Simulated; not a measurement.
# PaS (CsCl type): the equilibrium volume, part 3 of 4

At what volume is PaS (CsCl type) free of pressure? The start comes from a prototype table, not from a measured structure.

DFT r²SCAN, scalar-relativistic, plane waves, PAW (the target; the first runs use scalar-relativistic PBE). The steps go on from the part before.

### 8 Volume 21.278 Å³/atom

Input file input.yaml:

```yaml
crystal:
  lattice:
    - [3.4913147831, 0.0, 0.0]
    - [0.0, 3.4913147831, 0.0]
    - [0.0, 0.0, 3.4913147831]
  atoms:
    - { symbol: Pa, position: [0.0, 0.0, 0.0], spin: 1.29 }
    - { symbol: S, position: [0.5, 0.5, 0.5] }
basis:
  ecutwfc: 500
  ecutrho_ratio: 4
kpoints:
  mp_grid: { grid: [10, 10, 10] }
hamiltonian:
  xc: r2scan
scf:
  occupations: { method: gaussian, width: 0.05 }
output:
  forces: true
  stress: true
  eigenvalues: true
  populations: true
magnetization:
  spin_polarized: true
```

The program printed:

```text
Warning: RAYON_NUM_THREADS=2 ignored (pool sized by the plan → 2); use --threads N
Pa: projections on atomic orbitals take those of the free atom [Xe 4f14 5d10] 5f2 6s2 6p6 6d1 7s2, of charge +0.00 (hamiltonian.pseudopotentials.projection_atoms); the dataset's partial waves leave at most 6.5e-5 of an orbital's norm unspanned inside its sphere
band count auto-derived: 19 (N_el = 19.0; filled up to band 10; 15 by the electrons, moments and atoms)
Engine: dft, x86_64-unknown-linux-gnu
Pseudopotentials: kind: paw
Pseudopotential: Pa, paw, valence charge 13, recommended cutoff 500 eV (meta_gga), Pa.paw
Pseudopotential: S, paw, valence charge 6, recommended cutoff 500 eV (meta_gga), S.paw
Functional definition: r2SCAN
  parameter k0 = 0.174
  parameter k1 = 0.065
  parameter a1 = 4.9479
  exchange = r2scan_x(k0 = k0, k1 = k1, a1 = a1)
  correlation = r2scan_c
Crystal: 2 atoms, lattice volume = 42.557 Å³
Basis set: ecut = 500 eV, 1045 PW (Γ), exchange–correlation on 108×108×108 points (64 copies of the dense FFT grid, shifted against one another)
Bands: 19, of which v1, the nominal top of the filled ones, is band 10 counted from 1 (9 counted from 0)
Symmetry: 48 space group operations
Space group: Pm-3m (ITA 221), of the structure as read, at distance tolerance 3.5e-5 Å
Magnetic group: BNS 221.92 (UNI 1594), of the structure as read, at distance tolerance 3.5e-5 Å
k-points: 56 of 1000
Non-local potential: Pa, projectors of the file, l = 0: 3, l = 1: 2, l = 2: 2, l = 3: 3
Non-local potential: S, projectors of the file, l = 0: 2, l = 1: 2, l = 2: 2
PAW form: soft (Blöchl's): semilocal exchange-correlation on the pseudo side does not see the compensation charge
PAW frozen core: Pa, regenerated for the run's functional (the file was generated under x = pbe(κ = 0.804, μ = 0.2195149727645171), c = pbe(β = 0.06672455060314922))
PAW frozen core: S, regenerated for the run's functional (the file was generated under x = pbe(κ = 0.804, μ = 0.2195149727645171), c = pbe(β = 0.06672455060314922))
PAW one-centre angular grid: Pa, 2702 points (default); XC on 160 Gauss nodes
PAW one-centre angular grid: S, 302 points (default); XC on 160 Gauss nodes
Initial density: superposition of atomic densities (chi_scale 0.1, normalization cell, long waves kept (reshape's long-wave potential 0.00 eV rms))
Starting moments: Σ|m| = 1.29 μB on 1 of 2 sites
Initial wavefunctions: pseudopotential atomic-orbital guess
Functional: x = r2scan, c = r2scan; τ floored in thin density (d = 2e-4 eV/Å³)
SCF iter   1: F=—  HF=-14565.856227 eV  |F-HF|=—  |Δ(HF+E_count)|=         —  Δρ=3.39e-2 (↑3.39e-2 ↓2.23e-2)  dr2=8.32e-1  dr2_τ=7.54e-3  dr2_m=1.51e-1  M=0.927 μB ∫|m|=0.962 μB  β_m=1.00  ethr=3.10e-3  ⟨swp⟩=5.6  Hψ=10786  notcnv=0
Mixer restart at iter 1: flushing history
preconditioner: auto → none  [metal: Δε(μ)=0.006 eV  Ē_g=12.451 eV  σ=0.050 eV  W_gap=0.07  n_scr=6 (ndim 8)  ℏωp=23.5 eV  f_vac=0.000  D(μ)=3.22/eV (n_scr^D=32)  sad-step TF]
SCF iter   2: F=—  HF=-14565.881044 eV  |F-HF|=—  |Δ(HF+E_count)|=   2.48e-2  Δρ=1.59e-2 (↑1.59e-2 ↓1.40e-2)  dr2=3.65e-1  dr2_τ=1.35e-3  dr2_m=1.17e-3  M=0.992 μB ∫|m|=1.029 μB  β_m=0.59  ethr=3.10e-3  ⟨swp⟩=2.0  Hψ=3769  notcnv=0  defer=220  κ⁻¹=1.0e0(r=1)
SCF iter   3: F=—  HF=-14565.881876 eV  |F-HF|=—  |Δ(HF+E_count)|=   8.32e-4  Δρ=1.12e-2 (↑9.07e-3 ↓1.12e-2)  dr2=6.06e-2  dr2_τ=7.92e-4  dr2_m=1.94e-2  M=1.093 μB ∫|m|=1.129 μB  β_m=1.00  ethr=1.92e-3  ⟨swp⟩=2.0  Hψ=3428  notcnv=0  defer=224  κ⁻¹=9.1e-2(r=2)
SCF iter   4: F=—  HF=-14565.943464 eV  |F-HF|=—  |Δ(HF+E_count)|=   6.16e-2  Δρ=4.84e-3 (↑4.84e-3 ↓3.97e-3)  dr2=1.16e-2  dr2_τ=2.62e-4  dr2_m=3.42e-3  M=1.261 μB ∫|m|=1.300 μB  β_m=1.00  ethr=3.19e-4  ⟨swp⟩=2.3  Hψ=4253  notcnv=0  defer=223  κ⁻¹=1.0e-2(r=3)
SCF iter   5: F=—  HF=-14565.954591 eV  |F-HF|=—  |Δ(HF+E_count)|=   1.11e-2  Δρ=3.44e-3 (↑3.44e-3 ↓2.22e-3)  dr2=5.87e-3  dr2_τ=7.94e-5  dr2_m=1.16e-3  M=1.363 μB ∫|m|=1.408 μB  β_m=1.00  ethr=6.09e-5  ⟨swp⟩=2.4  Hψ=3302  notcnv=0  defer=223  κ⁻¹=2.0e-3(r=4)
SCF iter   6: F=—  HF=-14565.971580 eV  |F-HF|=—  |Δ(HF+E_count)|=   1.70e-2  Δρ=1.45e-3 (↑1.45e-3 ↓1.20e-3)  dr2=2.12e-3  dr2_τ=1.22e-5  dr2_m=5.87e-5  M=1.473 μB ∫|m|=1.530 μB  β_m=1.00  ethr=3.09e-5  ⟨swp⟩=2.0  Hψ=4047  notcnv=0  defer=224  κ⁻¹=5.3e-4(r=5)
SCF iter   7: F=—  HF=-14565.985200 eV  |F-HF|=—  |Δ(HF+E_count)|=   1.36e-2  Δρ=1.69e-3 (↑1.69e-3 ↓9.26e-4)  dr2=4.51e-4  dr2_τ=2.75e-5  dr2_m=5.57e-4  M=1.550 μB ∫|m|=1.613 μB  β_m=1.00  ethr=1.12e-5  ⟨swp⟩=2.0  Hψ=4042  notcnv=0  defer=223  κ⁻¹=2.9e-4(r=6)
SCF iter   8: F=—  HF=-14565.989266 eV  |F-HF|=—  |Δ(HF+E_count)|=   4.07e-3  Δρ=1.46e-3 (↑1.46e-3 ↓8.29e-4)  dr2=3.14e-4  dr2_τ=2.24e-5  dr2_m=4.37e-4  M=1.581 μB ∫|m|=1.644 μB  β_m=1.00  ethr=2.37e-6  ⟨swp⟩=2.0  Hψ=4036  notcnv=0  defer=224  κ⁻¹=2.1e-5(r=7)
SCF iter   9: F=—  HF=-14565.998126 eV  |F-HF|=—  |Δ(HF+E_count)|=   8.86e-3  Δρ=1.37e-3 (↑1.37e-3 ↓9.06e-4)  dr2=2.01e-4  dr2_τ=2.34e-5  dr2_m=4.69e-4  M=1.687 μB ∫|m|=1.751 μB  β_m=1.00  ethr=1.65e-6  ⟨swp⟩=2.0  Hψ=4113  notcnv=0  defer=224  κ⁻¹=2.8e-6(r=8)
SCF iter  10: F=—  HF=-14566.002705 eV  |F-HF|=—  |Δ(HF+E_count)|=   4.58e-3  Δρ=1.23e-3 (↑1.23e-3 ↓8.21e-4)  dr2=1.51e-4  dr2_τ=1.92e-5  dr2_m=3.89e-4  M=1.757 μB ∫|m|=1.823 μB  β_m=1.00  ethr=1.06e-6  ⟨swp⟩=2.0  Hψ=4157  notcnv=0  defer=225  κ⁻¹=5.5e-6(r=8)
SCF iter  11: F=—  HF=-14566.009911 eV  |F-HF|=—  |Δ(HF+E_count)|=   7.21e-3  Δρ=4.79e-4 (↑4.79e-4 ↓2.97e-4)  dr2=6.34e-5  dr2_τ=2.66e-6  dr2_m=4.45e-5  M=1.885 μB ∫|m|=1.953 μB  β_m=1.00  ethr=7.94e-7  ⟨swp⟩=3.4  Hψ=4859  notcnv=0  defer=225  κ⁻¹=9.2e-6(r=8)
SCF iter  12: F=—  HF=-14566.011165 eV  |F-HF|=—  |Δ(HF+E_count)|=   1.25e-3  Δρ=6.69e-4 (↑6.69e-4 ↓4.35e-4)  dr2=5.47e-5  dr2_τ=5.36e-6  dr2_m=1.10e-4  M=1.909 μB ∫|m|=1.978 μB  β_m=1.00  ethr=3.34e-7  ⟨swp⟩=2.0  Hψ=3382  notcnv=0  defer=225  κ⁻¹=9.4e-5(r=8)
SCF iter  13: F=—  HF=-14566.015060 eV  |F-HF|=—  |Δ(HF+E_count)|=   3.90e-3  Δρ=5.58e-4 (↑5.58e-4 ↓3.89e-4)  dr2=4.19e-5  dr2_τ=3.95e-6  dr2_m=7.90e-5  M=2.023 μB ∫|m|=2.093 μB  β_m=1.00  ethr=2.88e-7  ⟨swp⟩=3.0  Hψ=5072  notcnv=0  defer=225  κ⁻¹=3.0e-4(r=8)
SCF iter  14: F=—  HF=-14566.016914 eV  |F-HF|=—  |Δ(HF+E_count)|=   1.85e-3  Δρ=3.40e-4 (↑3.40e-4 ↓2.28e-4)  dr2=1.47e-5  dr2_τ=1.27e-6  dr2_m=2.92e-5  M=2.101 μB ∫|m|=2.172 μB  β_m=1.00  ethr=2.20e-7  ⟨swp⟩=3.5  Hψ=5220  notcnv=0  defer=224  κ⁻¹=4.4e-4(r=8)
SCF iter  15: F=—  HF=-14566.017354 eV  |F-HF|=—  |Δ(HF+E_count)|=   4.40e-4  Δρ=8.87e-5 (↑8.87e-5 ↓8.75e-5)  dr2=1.33e-6  dr2_τ=1.02e-7  dr2_m=1.91e-6  M=2.130 μB ∫|m|=2.202 μB  β_m=1.00  ethr=7.71e-8  ⟨swp⟩=3.4  Hψ=4491  notcnv=0  defer=224  κ⁻¹=1.7e-3(r=8)
SCF iter  16: F=—  HF=-14566.194405 eV  |F-HF|=—  |Δ(HF+E_count)|=         —  Δρ=1.14e-2 (↑1.14e-2 ↓2.09e-3)  dr2=2.11e-2  dr2_τ=1.90e-3  dr2_m=1.55e-2  M=2.071 μB ∫|m|=2.127 μB  β_m=1.00  ethr=6.99e-9  ⟨swp⟩=3.0  Hψ=4272  notcnv=0  defer=224
Mixer restart at iter 16: flushing history
SCF iter  17: F=—  HF=-14565.868202 eV  |F-HF|=—  |Δ(HF+E_count)|=         —  Δρ=2.80e-3 (↑1.95e-3 ↓2.80e-3)  dr2=1.22e-2  dr2_τ=1.53e-4  dr2_m=1.01e-3  M=1.986 μB ∫|m|=2.056 μB  β_m=1.00  ethr=2.63e-4  ⟨swp⟩=2.4  Hψ=4133  notcnv=0  defer=220
Mixer restart at iter 17: flushing history
SCF iter  18: F=—  HF=-14565.963168 eV  |F-HF|=—  |Δ(HF+E_count)|=         —  Δρ=6.70e-3 (↑6.70e-3 ↓3.05e-3)  dr2=3.83e-2  dr2_τ=8.71e-4  dr2_m=3.06e-3  M=1.975 μB ∫|m|=2.039 μB  ethr=2.63e-4  ⟨swp⟩=3.0  Hψ=4360  notcnv=0  defer=192
Mixer restart at iter 18: flushing history
SCF iter  19: F=—  HF=-14566.017420 eV  |F-HF|=—  |Δ(HF+E_count)|=         —  Δρ=1.09e-4 (↑1.09e-4 ↓9.01e-5)  dr2=9.96e-7  dr2_τ=1.88e-7  dr2_m=3.62e-6  M=2.141 μB ∫|m|=2.214 μB  β_m=1.00  ethr=6.99e-9  ⟨swp⟩=4.0  Hψ=6899  notcnv=0  defer=194
SCF iter  20: F=—  HF=-14566.017422 eV  |F-HF|=—  |Δ(HF+E_count)|=   2.29e-6  Δρ=2.61e-5 (↑2.55e-5 ↓2.61e-5)  dr2=2.71e-7  dr2_τ=9.35e-9  dr2_m=1.62e-7  M=2.140 μB ∫|m|=2.213 μB  β_m=1.00  ethr=5.24e-9  ⟨swp⟩=2.2  Hψ=3946  notcnv=0  defer=194  κ⁻¹=1.0e0(r=1)
SCF iter  21: F=—  HF=-14566.017424 eV  |F-HF|=—  |Δ(HF+E_count)|=   2.33e-6  Δρ=1.45e-5 (↑1.16e-5 ↓1.45e-5)  dr2=9.83e-8  dr2_τ=1.93e-9  dr2_m=2.89e-8  M=2.139 μB ∫|m|=2.212 μB  β_m=1.00  ethr=1.43e-9  ⟨swp⟩=2.0  Hψ=3195  notcnv=0  defer=194  κ⁻¹=2.2e-2(r=2)
SCF iter  22: F=—  HF=-14566.017426 eV  |F-HF|=—  |Δ(HF+E_count)|=   1.44e-6  Δρ=4.75e-6 (↑4.75e-6 ↓4.03e-6)  dr2=1.04e-8  dr2_τ=3.40e-10  dr2_m=7.84e-10  M=2.139 μB ∫|m|=2.211 μB  β_m=1.00  ethr=5.17e-10  ⟨swp⟩=2.0  Hψ=3205  notcnv=0  defer=194  κ⁻¹=2.2e-3(r=3)
SCF iter  23: F=—  HF=-14566.017426 eV  |F-HF|=—  |Δ(HF+E_count)|=   1.75e-7  Δρ=2.64e-6 (↑2.64e-6 ↓2.63e-6)  dr2=3.06e-9  dr2_τ=1.20e-10  dr2_m=6.06e-11  M=2.139 μB ∫|m|=2.211 μB  β_m=1.00  ethr=5.47e-11  ⟨swp⟩=2.0  Hψ=3197  notcnv=0  defer=194  κ⁻¹=2.7e-4(r=4)
iter 24 did not close the SCF: its close was put off for a magnetic moment that had not settled (scf_convergence_deferred on its scf_iter line)
SCF iter  24: F=-14566.017426 eV  HF=-14566.017426 eV  |F-HF|=2.57e-8  |Δ(HF+E_count)|=   9.10e-8  Δρ=9.50e-6 (↑9.50e-6 ↓3.00e-6)  dr2=5.11e-8  dr2_τ=5.55e-10  dr2_m=9.61e-9  M=2.139 μB ∫|m|=2.212 μB  β_m=1.00  ethr=1.61e-11  ⟨swp⟩=6.0  Hψ=8945  notcnv=0  κ⁻¹=1.7e-4(r=5)
iter 25 did not close the SCF: its close was put off for a magnetic moment that had not settled (scf_convergence_deferred on its scf_iter line)
SCF iter  25: F=-14566.017426 eV  HF=-14566.017426 eV  |F-HF|=1.96e-8  |Δ(HF+E_count)|=   5.55e-9  Δρ=7.28e-6 (↑7.28e-6 ↓2.25e-6)  dr2=3.31e-8  dr2_τ=3.04e-10  dr2_m=5.18e-9  M=2.139 μB ∫|m|=2.212 μB  β_m=1.00  ethr=1.61e-11  ⟨swp⟩=1.3  Hψ=5569  notcnv=0  κ⁻¹=8.0e-6(r=6)
SCF iter  26: F=-14566.017426 eV  HF=-14566.017426 eV  |F-HF|=8.27e-9  |Δ(HF+E_count)|=   2.04e-9  Δρ=4.94e-6 (↑4.94e-6 ↓1.50e-6)  dr2=1.46e-8  dr2_τ=1.47e-10  dr2_m=2.47e-9  M=2.139 μB ∫|m|=2.212 μB  ethr=1.61e-11  ⟨swp⟩=1.0  Hψ=5790  notcnv=0
SCF 1 converged in 26 iterations: F = -14566.017426 eV  dr2 = 1.46e-8
Symmetry: 16 space group operations
k-points: 126 of 1000
Initial density: read from a saved state, or passed on in memory by an earlier SCF of this step, an earlier step, the calling program or the single point that the run made first
Starting moments: Σ|m| = 1.29 μB on 1 of 2 sites; this step starts from the density that it was given
Initial wavefunctions: those read from a saved state, or passed on in memory by an earlier step or the calling program
iter 1 solved again at ethr=7.71e-11 eV; its pass at ethr=5.26e-6 eV (dr2=1.46e-8 eV) is discarded
SCF iter   1: F=—  HF=-14566.017426 eV  |F-HF|=—  |Δ(HF+E_count)|=         —  Δρ=4.94e-6 (↑4.94e-6 ↓1.50e-6)  dr2=1.46e-8  dr2_τ=1.47e-10  dr2_m=2.47e-9  M=2.139 μB ∫|m|=2.212 μB  ethr=7.71e-11  ⟨swp⟩=1.0  Hψ=28758  notcnv=0
preconditioner: auto → none  [metal: Δε(μ)=0.009 eV  Ē_g=12.779 eV  σ=0.050 eV  W_gap=0.10  n_scr=6 (ndim 8)  ℏωp=23.5 eV  f_vac=0.000  D(μ)=2.90/eV (n_scr^D=26)]
SCF iter   2: F=—  HF=-14566.036181 eV  |F-HF|=—  |Δ(HF+E_count)|=   1.88e-2  Δρ=1.13e-3 (↑1.13e-3 ↓5.49e-4)  dr2=2.02e-4  dr2_τ=6.57e-6  dr2_m=2.37e-4  M=2.043 μB ∫|m|=2.114 μB  ethr=5.26e-6  ⟨swp⟩=1.0  Hψ=25123  notcnv=0
SCF iter   3: F=—  HF=-14566.055625 eV  |F-HF|=—  |Δ(HF+E_count)|=   1.94e-2  Δρ=7.55e-4 (↑7.55e-4 ↓3.25e-4)  dr2=3.73e-4  dr2_τ=6.33e-6  dr2_m=5.63e-5  M=1.659 μB ∫|m|=1.729 μB  ethr=2.61e-6  ⟨swp⟩=1.0  Hψ=16111  notcnv=0
SCF iter   4: F=—  HF=-14566.056126 eV  |F-HF|=—  |Δ(HF+E_count)|=   5.00e-4  Δρ=9.89e-5 (↑9.89e-5 ↓9.50e-5)  dr2=1.85e-5  dr2_τ=1.87e-7  dr2_m=6.97e-7  M=1.612 μB ∫|m|=1.680 μB  ethr=2.60e-6  ⟨swp⟩=1.0  Hψ=14101  notcnv=0
SCF iter   5: F=—  HF=-14566.056125 eV  |F-HF|=—  |Δ(HF+E_count)|=   2.05e-7  Δρ=1.68e-5 (↑1.48e-5 ↓1.68e-5)  dr2=2.22e-7  dr2_τ=7.50e-9  dr2_m=5.20e-8  M=1.612 μB ∫|m|=1.679 μB  ethr=1.13e-7  ⟨swp⟩=1.0  Hψ=12593  notcnv=0
SCF iter   6: F=-14566.056126 eV  HF=-14566.056126 eV  |F-HF|=5.07e-9  |Δ(HF+E_count)|=   5.40e-7  Δρ=3.14e-6 (↑3.14e-6 ↓1.97e-6)  dr2=9.87e-9  dr2_τ=1.28e-10  dr2_m=1.25e-9  M=1.611 μB ∫|m|=1.678 μB  ethr=5.26e-10  ⟨swp⟩=1.0  Hψ=12739  notcnv=0
SCF iter   7: F=-14566.056126 eV  HF=-14566.056126 eV  |F-HF|=5.17e-9  |Δ(HF+E_count)|=  8.55e-11  Δρ=3.15e-6 (↑3.15e-6 ↓1.99e-6)  dr2=9.98e-9  dr2_τ=1.30e-10  dr2_m=1.26e-9  M=1.611 μB ∫|m|=1.678 μB  ethr=5.20e-11  ⟨swp⟩=1.0  Hψ=15077  notcnv=0
SCF 2 converged in 7 iterations: F = -14566.056126 eV  dr2 = 9.98e-9
iter 1 solved again at ethr=5.23e-11 eV; its pass at ethr=3.10e-3 eV (dr2=9.94e-9 eV) is discarded
SCF iter   1: F=-14566.056126 eV  HF=-14566.056126 eV  |F-HF|=5.14e-9  |Δ(HF+E_count)|=         —  Δρ=3.14e-6 (↑3.14e-6 ↓1.99e-6)  dr2=9.95e-9  dr2_τ=1.29e-10  dr2_m=1.25e-9  M=1.611 μB ∫|m|=1.678 μB  β_m=1.20  ethr=5.23e-11  ⟨swp⟩=1.1  Hψ=24312  notcnv=0
preconditioner: auto → none  [metal: Δε(μ)=0.020 eV  Ē_g=12.703 eV  σ=0.050 eV  W_gap=0.22  n_scr=6 (ndim 8)  ℏωp=23.5 eV  f_vac=0.000  D(μ)=1.57/eV (n_scr^D=18)]
SCF iter   2: F=-14566.056126 eV  HF=-14566.056126 eV  |F-HF|=7.93e-10  |Δ(HF+E_count)|=   4.97e-9  Δρ=2.45e-6 (↑2.45e-6 ↓1.58e-6)  dr2=1.71e-9  dr2_τ=1.08e-10  dr2_m=1.26e-9  M=1.611 μB ∫|m|=1.678 μB  ethr=5.23e-11  ⟨swp⟩=4.9  Hψ=14444  notcnv=0
SCF 3 converged in 2 iterations: F = -14566.056126 eV  dr2 = 1.71e-9
SCF converged after 2 iterations
Magnetization: 1.6106 μB (10.3053 up, 8.6947 down)
Absolute magnetization: 1.6781 μB (∫|ρ↑−ρ↓|, with the PAW one-centre terms)
Spin contamination: 0.0281 ħ² per cell (⟨S²⟩ above its minimum at these occupations)
Per-site moments (μB) at R_I (Å): [(1.2367533904811965, 1.2472215090937624), (-0.018763164860108483, 1.2472215090937624)]
Free energy (F): -14566.056126 eV
Harris-Foulkes:  -14566.056126 eV  (|F-HF|=7.93e-10)
Internal energy: -14566.054164 eV  (E = F + TS)
E sigma→0 (E₀):  -14566.055145 eV
Entropy (-TS):   -0.001962 eV (-0.981 meV/atom)
Fermi energy:    16.353742 eV
--- Per-component energies (eV) ---
  E_band       = 43.573988
  E_kinetic    = 356.606335
  E_local      = -403.890928  (includes V_loc(G=0)·N_el)
  E_nonlocal   = 222.338690
  E_hartree    = 125.740292
  E_xc         = -310.970940
  E_vxc        = -287.302839  (∫ρ·V_xc dr)
  E_paw        = -13098.502319  (= ΣΔE_a)
  E_vpaw       = -109.703344  (= ΣTr[D̂ρ^β])
  E_aug_tail   = 0.000003  (compensation charges beyond the density's cutoff)
  E_vtau       = 14.044766  (kinetic-family band-sum trace: ∫τ·v_τ [+ j·A + Jᵃ·Aᵃ] dr)
  E_ewald      = -1457.462474
  E_core_change = 0.087178  (= ΣΔE_core)
  E_smearing   = -0.001962  (= −TS)
  E_closure    = 0.000000  (closes the sum)
  Σ components = -14566.056126   (vs F -14566.056126, Δ=0.00e0)
--- Forces (eV/Å), atoms counted from 1 ---
  atom   1  Pa     0.00000000     0.00000000     0.00000000
  atom   2  S      0.00000000     0.00000000     0.00000000
  max |Σ_I F_I| component: 0.00e0 eV/Å
--- Stress (GPa, compression-positive) ---
       -5.100890      -0.000000       0.000000
       -0.000000      -2.264874       0.000000
        0.000000       0.000000      -2.264874
  P = ⅓ Tr σ = -3.2102 GPa (-32.102 kbar)
--- Band table (eV; the first three rows and the last of 252) ---
  k-point 0 ↑: bands = ["-27.3173", "-2.9934", "-2.9655", "-2.9655", "0.5382", "12.7810", "12.7810", "12.8769", "13.1051", "13.3511", "16.8210", "16.8210", "17.1905", "17.3541", "17.7543", "17.7543", "17.8053", "18.6231", "20.7855"]
  k-point 1 ↑: bands = ["-27.3082", "-3.2222", "-2.9759", "-2.9478", "0.7617", "12.0796", "12.7128", "12.7972", "13.3520", "13.6827", "16.7682", "16.7772", "17.1487", "17.3513", "17.7068", "17.7422", "18.4429", "18.5182", "20.9017"]
  k-point 2 ↑: bands = ["-27.2842", "-3.7885", "-2.9298", "-2.9011", "1.2646", "10.9159", "12.5262", "12.5841", "13.5886", "14.5413", "16.6159", "16.6546", "17.0471", "17.3440", "17.6688", "18.0048", "18.3565", "19.6398", "21.2113"]
  k-point 125 ↓: bands = ["-26.3268", "-3.3550", "-3.3296", "-3.3296", "2.1155", "9.1063", "9.1301", "9.1301", "17.5225", "18.0212", "18.0212", "18.2243", "18.3043", "18.4418", "18.4418", "23.2134", "23.3020", "23.3020", "23.3390"]
--- Löwdin populations: 2 sites ---
  site symbol       q [e]    m [muB]
     0     Pa     13.0453     1.6574
     1      S      5.8932    -0.0558
  spilling = 0.003237 (of n_electrons = 19.000000)
```

It took 50 s on 2 threads of an x86-64 CPU, shared host; peak memory 0.96 GiB.

Read off: volume 21.278 Å³/atom, pressure -3.21 GPa, no gap, moments in the atoms' spheres Pa 1.24 μB.

(Continued in part 4 of 4.)
